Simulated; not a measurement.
# Tl3BiO4: from a guess to a relaxed structure, part 3 of 4

Aim: relax a trial structure of Tl3BiO4 and see where it ends.

DFT PBE, scalar-relativistic, plane waves, PAW. The steps go on from the part before.

## 7. Coarse relaxation (after the kick)

Edit input.yaml of step 6 so:

```diff
@@ -27 +27,6 @@
   eigenvalues: true
+relax:
+  adjacent_minimum: "off"
+  f_tol: 0.04
+  max_steps: 70
+  cell: { stress_tol: 0.4 }
```

The run is started by

```sh
dft run input.yaml --threads 1 --pin off --max-ram 2048MiB --backend cpu --events-out ev --progress --plain --runs-dir out
```

The log of the run:

```text
Warning: RAYON_NUM_THREADS=1 ignored (pool sized by the plan → 1); use --threads N
Engine: dft, x86_64-unknown-linux-gnu
Pseudopotentials: kind: paw
Pseudopotential: Tl, paw, valence charge 13, recommended cutoff 420 eV (normal), Tl.paw
Pseudopotential: Bi, paw, valence charge 15, recommended cutoff 420 eV (normal), Bi.paw
Pseudopotential: O, paw, valence charge 6, recommended cutoff 420 eV (normal), O.paw
Functional definition: PBE
  parameter kappa = 0.804
  parameter beta = 0.06672455060314922
  exchange = pbe_x(kappa = kappa, mu = beta*pi^2/3)
  correlation = pbe_c(beta = beta)
Crystal: 8 atoms, lattice volume = 152.879 Å³
Basis set: ecut = 420 eV, 2995 PW (Γ), exchange–correlation on 72×72×80 points (8 copies of the dense FFT grid, shifted against one another)
Bands: 47, of which v1, the nominal top of the filled ones, is band 39 counted from 1 (38 counted from 0)
Symmetry: 2 space group operations
Space group: Cm (ITA 8), of the structure as read, at distance tolerance 5.3e-5 Å
k-points: 24 of 64 (time reversal used)
Non-local potential: Tl, projectors of the file, l = 0: 2, l = 1: 2, l = 2: 2, l = 3: 1
Non-local potential: Bi, projectors of the file, l = 0: 2, l = 1: 2, l = 2: 2, l = 3: 2
Non-local potential: O, projectors of the file, l = 0: 2, l = 1: 2, l = 2: 1
PAW form: soft (Blöchl's): semilocal exchange-correlation on the pseudo side does not see the compensation charge
PAW one-centre angular grid: Tl, 590 points (default); XC on 64 Gauss nodes
PAW one-centre angular grid: Bi, 590 points (default); XC on 64 Gauss nodes
PAW one-centre angular grid: O, 110 points (default); XC on 64 Gauss nodes
Initial density: superposition of atomic densities (neutral atoms: chi_scale 0, normalization atom), corrected by the library's trained network
Initial wavefunctions: pseudopotential atomic-orbital guess
Functional: x = pbe(κ = 0.804, μ = 0.2195149727645171), c = pbe(β = 0.06672455060314922)
SCF iter   1: F=—  HF=-48993.936031 eV  |F-HF|=—  |Δ(HF+E_count)|=         —  Δρ=6.32e-3  dr2=6.26e-2  ethr=1.77e-3  ⟨swp⟩=5.9  Hψ=4074  notcnv=0  defer=7
preconditioner: auto → Kerker (q_TF=auto, 2.439 Å⁻¹)  [metal: Δε(μ)=0.087 eV  Ē_g=13.805 eV  σ=0.100 eV  W_gap=0.40  n_scr=28 (ndim 8)  ℏωp=26.5 eV  f_vac=0.000  D(μ)=1.78/eV (n_scr^D=6)]
SCF iter   2: F=—  HF=-48993.932596 eV  |F-HF|=—  |Δ(HF+E_count)|=   3.43e-3  Δρ=2.95e-3  dr2=1.57e-2  ethr=8.03e-5  ⟨swp⟩=1.0  Hψ=1321  notcnv=0  defer=14
SCF iter   3: F=—  HF=-48993.931085 eV  |F-HF|=—  |Δ(HF+E_count)|=   1.51e-3  Δρ=3.91e-4  dr2=3.39e-4  ethr=2.01e-5  ⟨swp⟩=2.0  Hψ=1218  notcnv=0  defer=14
SCF iter   4: F=—  HF=-48993.931083 eV  |F-HF|=—  |Δ(HF+E_count)|=   2.21e-6  Δρ=9.58e-5  dr2=3.17e-5  ethr=4.35e-7  ⟨swp⟩=2.3  Hψ=1871  notcnv=0  defer=14
SCF iter   5: F=—  HF=-48993.931011 eV  |F-HF|=—  |Δ(HF+E_count)|=   7.20e-5  Δρ=3.37e-5  dr2=4.87e-6  ethr=4.07e-8  ⟨swp⟩=2.5  Hψ=1789  notcnv=0  defer=14
SCF iter   6: F=—  HF=-48993.931010 eV  |F-HF|=—  |Δ(HF+E_count)|=   1.63e-7  Δρ=1.17e-5  dr2=6.01e-7  ethr=6.24e-9  ⟨swp⟩=2.1  Hψ=1436  notcnv=0  defer=14
SCF iter   7: F=-48993.931010 eV  HF=-48993.931010 eV  |F-HF|=1.54e-8  |Δ(HF+E_count)|=   1.02e-8  Δρ=4.22e-6  dr2=5.90e-8  ethr=1.28e-10  ⟨swp⟩=10.0  Hψ=5464  notcnv=0
SCF 1 converged in 7 iterations: F = -48993.931010 eV  dr2 = 5.90e-8
relax step   1: F+E_penalty+E_count = -48993.93101042 eV  Δ(F+E_penalty+E_count) = +0.000e0 eV  max|allowed force component| = 1.562e-1 eV/Å  Δτ_max = 0.0000 Å  P = -0.132 GPa  Ω = 152.879 Å³  (7 SCF iters, dr2 threshold 1.00e-7 eV, accepted)
Crystal: 8 atoms, lattice volume = 153.374 Å³
Basis set: ecut = 420 eV, 2997 PW (Γ), exchange–correlation on 72×72×80 points (8 copies of the dense FFT grid, shifted against one another)
Initial density: handed on by an earlier stage of this run
Initial wavefunctions: those handed on with the density
iter 1 solved again at ethr=2.42e-4 eV; its pass at ethr=3.10e-3 eV (dr2=1.89e-1 eV) is discarded
SCF iter   1: F=—  HF=-48993.971168 eV  |F-HF|=—  |Δ(HF+E_count)|=         —  Δρ=9.73e-3  dr2=1.91e-1  ethr=2.42e-4  ⟨swp⟩=1.9  Hψ=5296  notcnv=0
preconditioner: auto → Resta (q_TF=auto, 2.438 Å⁻¹)  ε∞=4.6  [insulator: Δε(μ)=0.126 eV  Ē_g=13.866 eV  σ=0.100 eV  W_gap=0.58  n_scr=28 (ndim 8)  ℏωp=26.5 eV  f_vac=0.006  D(μ)=1.97/eV (n_scr^D=6)  ε∞_Penn≈4.6]
SCF iter   2: F=—  HF=-48993.927173 eV  |F-HF|=—  |Δ(HF+E_count)|=   4.40e-2  Δρ=3.97e-3  dr2=2.38e-2  ethr=2.42e-4  ⟨swp⟩=2.7  Hψ=1967  notcnv=0
SCF iter   3: F=—  HF=-48993.922712 eV  |F-HF|=—  |Δ(HF+E_count)|=   4.46e-3  Δρ=9.62e-4  dr2=1.04e-3  ethr=3.05e-5  ⟨swp⟩=2.1  Hψ=1753  notcnv=0
SCF iter   4: F=—  HF=-48993.922732 eV  |F-HF|=—  |Δ(HF+E_count)|=   2.00e-5  Δρ=1.32e-4  dr2=4.78e-5  ethr=1.33e-6  ⟨swp⟩=2.9  Hψ=2032  notcnv=0
SCF iter   5: F=—  HF=-48993.922670 eV  |F-HF|=—  |Δ(HF+E_count)|=   6.25e-5  Δρ=4.01e-5  dr2=3.18e-6  ethr=6.13e-8  ⟨swp⟩=2.0  Hψ=1557  notcnv=0
SCF iter   6: F=-48993.922672 eV  HF=-48993.922672 eV  |F-HF|=1.07e-7  |Δ(HF+E_count)|=   1.86e-6  Δρ=1.11e-5  dr2=2.35e-7  ethr=1.03e-9  ⟨swp⟩=7.5  Hψ=5685  notcnv=0
SCF 2 converged in 6 iterations: F = -48993.922672 eV  dr2 = 2.35e-7
relax step   2: F+E_penalty+E_count = -48993.92267181 eV  Δ(F+E_penalty+E_count) = +8.339e-3 eV  max|allowed force component| = 4.281e-1 eV/Å  Δτ_max = 0.0830 Å  P = +0.824 GPa  Ω = 153.374 Å³  energy of the carried Pulay correction = -1.091e-3 eV  (6 SCF iters, dr2 threshold 8.00e-7 eV, rejected (line search))
Crystal: 8 atoms, lattice volume = 153.100 Å³
iter 1 solved again at ethr=1.19e-4 eV; its pass at ethr=3.10e-3 eV (dr2=9.32e-2 eV) is discarded
SCF iter   1: F=—  HF=-48993.975826 eV  |F-HF|=—  |Δ(HF+E_count)|=         —  Δρ=6.49e-3  dr2=9.34e-2  ethr=1.19e-4  ⟨swp⟩=1.6  Hψ=5124  notcnv=0
preconditioner: auto → Resta (q_TF=auto, 2.438 Å⁻¹)  ε∞=4.7  [insulator: Δε(μ)=0.137 eV  Ē_g=13.782 eV  σ=0.100 eV  W_gap=0.57  n_scr=28 (ndim 8)  ℏωp=26.5 eV  f_vac=0.000  D(μ)=1.63/eV (n_scr^D=6)  ε∞_Penn≈4.7]
SCF iter   2: F=—  HF=-48993.954080 eV  |F-HF|=—  |Δ(HF+E_count)|=   2.17e-2  Δρ=2.55e-3  dr2=1.11e-2  ethr=1.19e-4  ⟨swp⟩=2.4  Hψ=1866  notcnv=0
SCF iter   3: F=—  HF=-48993.951886 eV  |F-HF|=—  |Δ(HF+E_count)|=   2.19e-3  Δρ=6.03e-4  dr2=3.72e-4  ethr=1.42e-5  ⟨swp⟩=2.1  Hψ=1797  notcnv=0
SCF iter   4: F=—  HF=-48993.951918 eV  |F-HF|=—  |Δ(HF+E_count)|=   3.24e-5  Δρ=7.95e-5  dr2=1.57e-5  ethr=4.77e-7  ⟨swp⟩=2.4  Hψ=2081  notcnv=0
SCF iter   5: F=—  HF=-48993.951841 eV  |F-HF|=—  |Δ(HF+E_count)|=   7.72e-5  Δρ=2.65e-5  dr2=1.47e-6  ethr=2.01e-8  ⟨swp⟩=2.0  Hψ=2060  notcnv=0
SCF iter   6: F=—  HF=-48993.951844 eV  |F-HF|=—  |Δ(HF+E_count)|=   3.44e-6  Δρ=6.27e-6  dr2=6.71e-8  ethr=1.88e-9  ⟨swp⟩=2.0  Hψ=2064  notcnv=0
SCF iter   7: F=-48993.951845 eV  HF=-48993.951845 eV  |F-HF|=2.13e-9  |Δ(HF+E_count)|=   6.49e-8  Δρ=1.47e-6  dr2=4.00e-9  ethr=6.56e-12  ⟨swp⟩=6.7  Hψ=5398  notcnv=0
SCF 3 converged in 7 iterations: F = -48993.951845 eV  dr2 = 4.00e-9
relax step   3: F+E_penalty+E_count = -48993.95184454 eV  Δ(F+E_penalty+E_count) = -2.083e-2 eV  max|allowed force component| = 7.544e-2 eV/Å  Δτ_max = 0.0338 Å  P = -0.039 GPa  Ω = 153.100 Å³  energy of the carried Pulay correction = -4.872e-4 eV  (7 SCF iters, accepted)
Crystal: 8 atoms, lattice volume = 155.136 Å³
Basis set: ecut = 420 eV, 3025 PW (Γ), exchange–correlation on 72×72×80 points (8 copies of the dense FFT grid, shifted against one another)
iter 1 solved again at ethr=2.18e-5 eV; its pass at ethr=3.10e-3 eV (dr2=1.70e-2 eV) is discarded
SCF iter   1: F=—  HF=-48993.961269 eV  |F-HF|=—  |Δ(HF+E_count)|=         —  Δρ=3.79e-3  dr2=1.75e-2  ethr=2.18e-5  ⟨swp⟩=2.4  Hψ=6099  notcnv=0
preconditioner: auto → Kerker (q_TF=auto, 2.433 Å⁻¹)  [metal: Δε(μ)=0.070 eV  Ē_g=13.770 eV  σ=0.100 eV  W_gap=0.37  n_scr=32 (ndim 8)  ℏωp=26.3 eV  f_vac=0.004  D(μ)=1.66/eV (n_scr^D=6)]
SCF iter   2: F=—  HF=-48993.958085 eV  |F-HF|=—  |Δ(HF+E_count)|=   3.18e-3  Δρ=1.87e-3  dr2=4.65e-3  ethr=2.18e-5  ⟨swp⟩=2.1  Hψ=1423  notcnv=0
SCF iter   3: F=—  HF=-48993.957160 eV  |F-HF|=—  |Δ(HF+E_count)|=   9.25e-4  Δρ=3.32e-4  dr2=3.81e-4  ethr=5.96e-6  ⟨swp⟩=2.0  Hψ=1723  notcnv=0
SCF iter   4: F=—  HF=-48993.957098 eV  |F-HF|=—  |Δ(HF+E_count)|=   6.25e-5  Δρ=1.14e-4  dr2=5.72e-5  ethr=4.88e-7  ⟨swp⟩=2.7  Hψ=1912  notcnv=0
SCF iter   5: F=—  HF=-48993.957093 eV  |F-HF|=—  |Δ(HF+E_count)|=   4.51e-6  Δρ=4.37e-5  dr2=9.49e-6  ethr=7.34e-8  ⟨swp⟩=2.5  Hψ=2014  notcnv=0
SCF iter   6: F=—  HF=-48993.957093 eV  |F-HF|=—  |Δ(HF+E_count)|=   3.05e-7  Δρ=1.44e-5  dr2=7.61e-7  ethr=1.22e-8  ⟨swp⟩=2.0  Hψ=1463  notcnv=0
SCF iter   7: F=-48993.957093 eV  HF=-48993.957093 eV  |F-HF|=2.57e-8  |Δ(HF+E_count)|=   1.14e-7  Δρ=5.68e-6  dr2=1.07e-7  ethr=7.02e-10  ⟨swp⟩=6.4  Hψ=4744  notcnv=0
SCF 4 converged in 7 iterations: F = -48993.957093 eV  dr2 = 1.07e-7
relax step   4: F+E_penalty+E_count = -48993.95709283 eV  Δ(F+E_penalty+E_count) = -5.248e-3 eV  max|allowed force component| = 3.060e-2 eV/Å  Δτ_max = 0.0505 Å  P = -0.370 GPa  Ω = 155.136 Å³  energy of the carried Pulay correction = -4.942e-3 eV  (7 SCF iters, dr2 threshold 5.48e-7 eV, accepted)
Crystal: 8 atoms, lattice volume = 153.131 Å³
Basis set: ecut = 420 eV, 2991 PW (Γ), exchange–correlation on 72×72×80 points (8 copies of the dense FFT grid, shifted against one another)
iter 1 solved again at ethr=4.12e-6 eV; its pass at ethr=3.10e-3 eV (dr2=3.21e-3 eV) is discarded
SCF iter   1: F=—  HF=-48993.963711 eV  |F-HF|=—  |Δ(HF+E_count)|=         —  Δρ=1.77e-3  dr2=3.24e-3  ethr=4.12e-6  ⟨swp⟩=1.3  Hψ=5135  notcnv=0
preconditioner: auto → Resta (q_TF=auto, 2.438 Å⁻¹)  ε∞=4.7  [insulator: Δε(μ)=0.102 eV  Ē_g=13.811 eV  σ=0.100 eV  W_gap=0.53  n_scr=32 (ndim 8)  ℏωp=26.5 eV  f_vac=0.001  D(μ)=1.54/eV (n_scr^D=6)  ε∞_Penn≈4.7]
SCF iter   2: F=—  HF=-48993.963178 eV  |F-HF|=—  |Δ(HF+E_count)|=   5.33e-4  Δρ=7.65e-4  dr2=6.97e-4  ethr=4.12e-6  ⟨swp⟩=1.0  Hψ=1128  notcnv=0
SCF iter   3: F=—  HF=-48993.963085 eV  |F-HF|=—  |Δ(HF+E_count)|=   9.35e-5  Δρ=1.07e-4  dr2=2.47e-5  ethr=8.94e-7  ⟨swp⟩=2.7  Hψ=1968  notcnv=0
SCF iter   4: F=—  HF=-48993.963059 eV  |F-HF|=—  |Δ(HF+E_count)|=   2.60e-5  Δρ=2.37e-5  dr2=9.11e-7  ethr=3.17e-8  ⟨swp⟩=2.0  Hψ=1521  notcnv=0
iter 5 did not close the SCF: its close was put off for the readings that it lacked (scf_convergence_deferred on its scf_iter line)
SCF iter   5: F=-48993.963059 eV  HF=-48993.963059 eV  |F-HF|=2.42e-8  |Δ(HF+E_count)|=   2.98e-7  Δρ=6.38e-6  dr2=7.98e-8  ethr=1.17e-9  ⟨swp⟩=2.0  Hψ=2063  notcnv=0
SCF iter   6: F=-48993.963059 eV  HF=-48993.963059 eV  |F-HF|=4.86e-9  |Δ(HF+E_count)|=   4.50e-8  Δρ=1.70e-6  dr2=6.02e-9  ethr=1.02e-10  ⟨swp⟩=2.4  Hψ=3989  notcnv=0
SCF 5 converged in 6 iterations: F = -48993.963059 eV  dr2 = 6.02e-9
relax step   5: F+E_penalty+E_count = -48993.96305929 eV  Δ(F+E_penalty+E_count) = -5.966e-3 eV  max|allowed force component| = 8.459e-2 eV/Å  Δτ_max = 0.0137 Å  P = +0.426 GPa  Ω = 153.131 Å³  energy of the carried Pulay correction = -5.555e-4 eV  (6 SCF iters, dr2 threshold 5.59e-7 eV, accepted)
Crystal: 8 atoms, lattice volume = 153.512 Å³
iter 1 solved again at ethr=3.68e-6 eV; its pass at ethr=3.10e-3 eV (dr2=2.87e-3 eV) is discarded
SCF iter   1: F=—  HF=-48993.965384 eV  |F-HF|=—  |Δ(HF+E_count)|=         —  Δρ=1.79e-3  dr2=2.94e-3  ethr=3.68e-6  ⟨swp⟩=2.0  Hψ=4950  notcnv=0
preconditioner: auto → Kerker (q_TF=auto, 2.437 Å⁻¹)  [metal: Δε(μ)=0.085 eV  Ē_g=13.784 eV  σ=0.100 eV  W_gap=0.45  n_scr=32 (ndim 8)  ℏωp=26.5 eV  f_vac=0.001  D(μ)=1.47/eV (n_scr^D=6)]
SCF iter   2: F=—  HF=-48993.964732 eV  |F-HF|=—  |Δ(HF+E_count)|=   6.52e-4  Δρ=8.16e-4  dr2=6.83e-4  ethr=3.68e-6  ⟨swp⟩=2.8  Hψ=1907  notcnv=0
SCF iter   3: F=—  HF=-48993.964584 eV  |F-HF|=—  |Δ(HF+E_count)|=   1.48e-4  Δρ=1.18e-4  dr2=3.94e-5  ethr=8.76e-7  ⟨swp⟩=2.0  Hψ=1833  notcnv=0
SCF iter   4: F=—  HF=-48993.964555 eV  |F-HF|=—  |Δ(HF+E_count)|=   2.92e-5  Δρ=3.37e-5  dr2=5.08e-6  ethr=5.06e-8  ⟨swp⟩=2.5  Hψ=2017  notcnv=0
SCF iter   5: F=—  HF=-48993.964556 eV  |F-HF|=—  |Δ(HF+E_count)|=   2.69e-7  Δρ=1.28e-5  dr2=6.82e-7  ethr=6.52e-9  ⟨swp⟩=2.3  Hψ=1678  notcnv=0
SCF iter   6: F=-48993.964556 eV  HF=-48993.964556 eV  |F-HF|=1.14e-8  |Δ(HF+E_count)|=   4.70e-8  Δρ=4.13e-6  dr2=6.38e-8  ethr=8.22e-10  ⟨swp⟩=5.1  Hψ=4173  notcnv=0
SCF 6 converged in 6 iterations: F = -48993.964556 eV  dr2 = 6.38e-8
relax step   6: F+E_penalty+E_count = -48993.96455559 eV  Δ(F+E_penalty+E_count) = -1.496e-3 eV  max|allowed force component| = 2.373e-2 eV/Å  Δτ_max = 0.0218 Å  P = +0.012 GPa  Ω = 153.512 Å³  energy of the carried Pulay correction = -1.394e-3 eV  (6 SCF iters, dr2 threshold 6.42e-7 eV, accepted)
Initial wavefunctions: pseudopotential atomic-orbital guess (no wavefunctions were taken with the density)
iter 1 solved again at ethr=6.92e-8 eV; its pass at ethr=3.10e-3 eV (dr2=5.40e-5 eV) is discarded
SCF iter   1: F=—  HF=-48993.968641 eV  |F-HF|=—  |Δ(HF+E_count)|=         —  Δρ=2.33e-4  dr2=8.14e-6  ethr=6.92e-8  ⟨swp⟩=3.9  Hψ=7401  notcnv=0
preconditioner: auto → Kerker (q_TF=auto, 2.437 Å⁻¹)  [metal: Δε(μ)=0.081 eV  Ē_g=13.787 eV  σ=0.100 eV  W_gap=0.43  n_scr=32 (ndim 8)  ℏωp=26.5 eV  f_vac=0.001  D(μ)=1.48/eV (n_scr^D=6)]
SCF iter   2: F=—  HF=-48993.968896 eV  |F-HF|=—  |Δ(HF+E_count)|=   2.54e-4  Δρ=1.19e-4  dr2=1.98e-6  ethr=1.04e-8  ⟨swp⟩=2.0  Hψ=1943  notcnv=0
SCF iter   3: F=—  HF=-48993.968996 eV  |F-HF|=—  |Δ(HF+E_count)|=   9.98e-5  Δρ=7.59e-6  dr2=3.20e-8  ethr=2.54e-9  ⟨swp⟩=2.0  Hψ=1944  notcnv=0
SCF iter   4: F=—  HF=-48993.968996 eV  |F-HF|=—  |Δ(HF+E_count)|=   1.89e-7  Δρ=1.66e-6  dr2=9.81e-9  ethr=4.11e-11  ⟨swp⟩=2.0  Hψ=1943  notcnv=0
iter 5 did not close the SCF: its close was put off for the readings that it lacked (scf_convergence_deferred on its scf_iter line)
SCF iter   5: F=-48993.968996 eV  HF=-48993.968996 eV  |F-HF|=7.93e-10  |Δ(HF+E_count)|=   2.39e-9  Δρ=5.49e-7  dr2=1.93e-9  ethr=1.26e-11  ⟨swp⟩=2.3  Hψ=1584  notcnv=0
SCF iter   6: F=-48993.968996 eV  HF=-48993.968996 eV  |F-HF|=6.55e-11  |Δ(HF+E_count)|=  6.55e-11  Δρ=1.69e-7  dr2=1.00e-10  ethr=2.47e-12  ⟨swp⟩=2.8  Hψ=3644  notcnv=0
SCF 7 converged in 6 iterations: F = -48993.968996 eV  dr2 = 1.00e-10
relax step   7: F+E_penalty+E_count = -48993.96899569 eV  Δ(F+E_penalty+E_count) = -4.440e-3 eV  max|allowed force component| = 2.182e-2 eV/Å  Δτ_max = 0.0000 Å  P = +0.053 GPa  Ω = 153.512 Å³  stress off target by 1.56e-1 GPa  SCF on the basis re-selected at this cell (its energy is not comparable with the rows above)  (6 SCF iters)
basis re-selected at this cell: Δ(F+E_penalty+E_count) = -4.440e-3 eV, ΔP = +0.041 GPa vs the last step (what re-selecting the basis moved, of the pressure what is left beyond the Pulay correction that the steps carried, after the strain that the cell walked since its last selection, with what the two solves' SCF thresholds leave and, on support functions, any second-order correction that the steps lacked; it is no measure of the basis error at this ecutwfc). This SCF's stress stands 1.56e-1 GPa from its target on what of the cell is left free (relax.cell.stress_tol is 4.00e-1 GPa) and its largest allowed force component is 2.18e-2 eV/Å (relax.f_tol is 4.00e-2 eV/Å): within both
SCF converged after 6 iterations
Free energy (F): -48993.968996 eV
Harris-Foulkes:  -48993.968996 eV  (|F-HF|=6.55e-11)
Internal energy: -48993.961603 eV  (E = F + TS)
E sigma→0 (E₀):  -48993.965299 eV
Entropy (-TS):   -0.007393 eV (-0.924 meV/atom)
Fermi energy:    8.398396 eV
--- Per-component energies (eV) ---
  E_band       = -118.373020
  E_kinetic    = 1994.719537
  E_local      = -5587.354325  (includes V_loc(G=0)·N_el)
  E_nonlocal   = 1711.001019
  E_hartree    = 1978.157004
  E_xc         = -1134.256138
  E_vxc        = -941.215507  (∫ρ·V_xc dr)
  E_paw        = -41790.382977  (= ΣΔE_a)
  E_vpaw       = -1251.846612  (= ΣTr[D̂ρ^β])
  E_aug_tail   = 0.008895  (compensation charges beyond the density's cutoff)
  E_ewald      = -6165.854618
  E_smearing   = -0.007393  (= −TS)
  E_closure    = 0.000000  (closes the sum)
  Σ components = -48993.968996   (vs F -48993.968996, Δ=0.00e0)
--- Forces (eV/Å), atoms counted from 1 ---
  atom   1  Tl    -0.00095284    -0.00459769    -0.00654408
  atom   2  Tl    -0.00095284     0.00459769    -0.00654408
  atom   3  Tl    -0.00326512     0.00000000     0.00731098
  atom   4  Bi     0.01972099     0.00000000    -0.00616881
  atom   5  O      0.00583939     0.00000000    -0.02182212
  atom   6  O     -0.00296230    -0.00454873     0.00873003
  atom   7  O     -0.00296230     0.00454873     0.00873003
  atom   8  O     -0.01446479     0.00000000     0.01631452
  max |Σ_I F_I| component: 6.46e-6 eV/Å
--- Stress (GPa, compression-positive) ---
       -0.015598       0.000000       0.032744
        0.000000       0.024641       0.000000
        0.032744       0.000000       0.149751
  P = ⅓ Tr σ = 0.0529 GPa (0.529 kbar)
--- Band table (eV; the first three rows and the last of 24) ---
  k-point 0: bands = ["-14.4720", "-14.4362", "-14.2647", "-14.2213", "-14.1953", "-9.7218", "-8.6678", "-8.4713", "-8.4511", "-2.0422", "-2.0360", "-2.0280", "-1.9525", "-1.9121", "-1.8018", "-1.7975", "-1.7539", "-1.7273", "-1.6549", "-1.6497", "-1.6237", "-1.5800", "-1.4727", "-1.4618", "-0.5905", "2.9343", "3.4501", "3.5568", "3.9618", "4.7981", "5.1509", "5.3406", "5.5497", "5.6093", "5.6781", "6.1851", "6.3055", "6.5815", "6.5881", "7.1809", "12.0073", "12.6996", "12.7101", "14.1714", "14.3918", "14.5492", "15.2025"]
  k-point 1: bands = ["-14.4707", "-14.4361", "-14.2647", "-14.2213", "-14.1953", "-9.7074", "-8.6732", "-8.4667", "-8.4551", "-2.0196", "-2.0086", "-2.0036", "-1.9610", "-1.9258", "-1.8277", "-1.8204", "-1.7764", "-1.7640", "-1.6798", "-1.6750", "-1.6165", "-1.5818", "-1.5235", "-1.4618", "-0.6381", "3.0106", "3.4765", "3.5447", "4.1588", "4.8212", "4.9891", "5.0954", "5.4041", "5.6847", "5.7044", "6.1763", "6.2918", "7.0581", "7.1908", "7.3455", "11.6425", "12.5634", "12.6456", "13.6553", "14.3380", "14.3624", "14.5429"]
  k-point 2: bands = ["-14.4694", "-14.4360", "-14.2647", "-14.2213", "-14.1953", "-9.6925", "-8.6797", "-8.4621", "-8.4583", "-2.0047", "-1.9794", "-1.9524", "-1.9510", "-1.9365", "-1.8660", "-1.8602", "-1.8126", "-1.8064", "-1.7027", "-1.6979", "-1.6087", "-1.5851", "-1.5716", "-1.4618", "-0.6777", "3.0667", "3.4306", "3.6536", "4.2966", "4.7854", "4.8526", "4.9847", "5.4034", "5.7365", "5.7594", "6.1310", "6.3116", "7.4732", "7.5378", "7.7183", "11.2669", "12.4650", "12.5204", "13.4634", "13.8490", "13.8896", "14.3027"]
  k-point 23: bands = ["-14.4586", "-14.3949", "-14.2668", "-14.2230", "-14.1956", "-9.3518", "-8.6566", "-8.5713", "-8.5132", "-2.3644", "-2.0467", "-2.0185", "-2.0004", "-1.9897", "-1.9492", "-1.9471", "-1.8227", "-1.8174", "-1.7977", "-1.7768", "-1.6957", "-1.6401", "-1.6090", "-1.5956", "-1.3263", "2.1946", "2.4441", "2.5183", "5.2643", "5.6099", "6.0856", "6.2407", "6.2916", "6.4717", "6.5068", "6.7445", "7.1604", "8.8920", "9.1537", "9.1725", "9.8212", "10.1349", "10.2889", "10.7587", "13.8349", "13.8571", "14.6298"]
--- Relaxed structure (6 steps of the walk, 5 accepted, 1 SCFs on fresh bases) ---
  F+E_penalty+E_count = -48993.96899569 eV   max|allowed force component| = 2.182e-2 eV/Å   (the final SCF, on the basis selected at the relaxed cell)
  cell:  # Å, volume = 153.5124 Å³
    - [3.613805725992717, -3.573696147958787, 0.007244201392423584]
    - [3.613805725992717, 3.573696147958787, 0.007244201392423535]
    - [-0.21122077815450432, -3.852846718760007e-17, 5.942924745369232]
  atoms:
    - { symbol: Tl, position: [0.48991302515668717, 0.9927512611884048, 0.5091238335845885] }
    - { symbol: Tl, position: [0.9927512611884048, 0.48991302515668717, 0.5091238335845885] }
    - { symbol: Tl, position: [0.4892088617928287, 0.4892088617928287, 0.026604677877165417] }
    - { symbol: Bi, position: [0.9775434858883036, 0.9775434858883036, 0.9796342525509234] }
    - { symbol: O, position: [0.49186992042883765, 0.49186992042883765, 0.4487354223174052] }
    - { symbol: O, position: [0.9960653084945709, 0.5512413454961921, 0.9466521809953333] }
    - { symbol: O, position: [0.5512413454961921, 0.9960653084945709, 0.9466521809953333] }
    - { symbol: O, position: [0.01312422745417498, 0.013124227454174981, 0.6329413224946631] }
```

Wall time 1.7 min (1 thread of Intel Xeon Platinum 8259CL at 2.50GHz (Skylake/Cascade Lake), shared host); peak memory 0.52 GiB.

Relaxation path:

```csv
step,E - E(step 1) (eV/cell),largest force component (eV/Å),pressure (GPa),volume (Å³)
1,0.0000,0.1562,-0.13,152.88
2,0.0083,0.4281,0.82,153.37
3,-0.0208,0.0754,-0.04,153.10
4,-0.0261,0.0306,-0.37,155.14
5,-0.0320,0.0846,0.43,153.13
6,-0.0335,0.0237,0.01,153.51
7,-0.0380,0.0218,0.05,153.51
```

Step 1 is the start. Step 7 repeats the geometry before it on a plane-wave basis chosen anew for that cell, so its energy need not be comparable with the rows above. Step 2 was tried and not accepted.

Lengths and angles in the start's conventional setting:

|  | before | after | change |
| --- | --- | --- | --- |
| a (Å) | 7.335 | 7.228 | -1.5 % |
| b (Å) | 7.225 | 7.147 | -1.1 % |
| c (Å) | 5.774 | 5.947 | +3.0 % |
| β (°) | 92.24 | 91.92 | -0.3 % |
| volume (Å³/atom) | 19.11 | 19.19 | +0.4 % |
| shortest distance (Å) | 2.083 | 2.086 | +0.1 % |
| space group (0.01 Å) | Cm | Cm | same |

The run keeps the 2 symmetry operations of the start, so it could not have lowered the symmetry.

(Continued in part 4 of 4.)
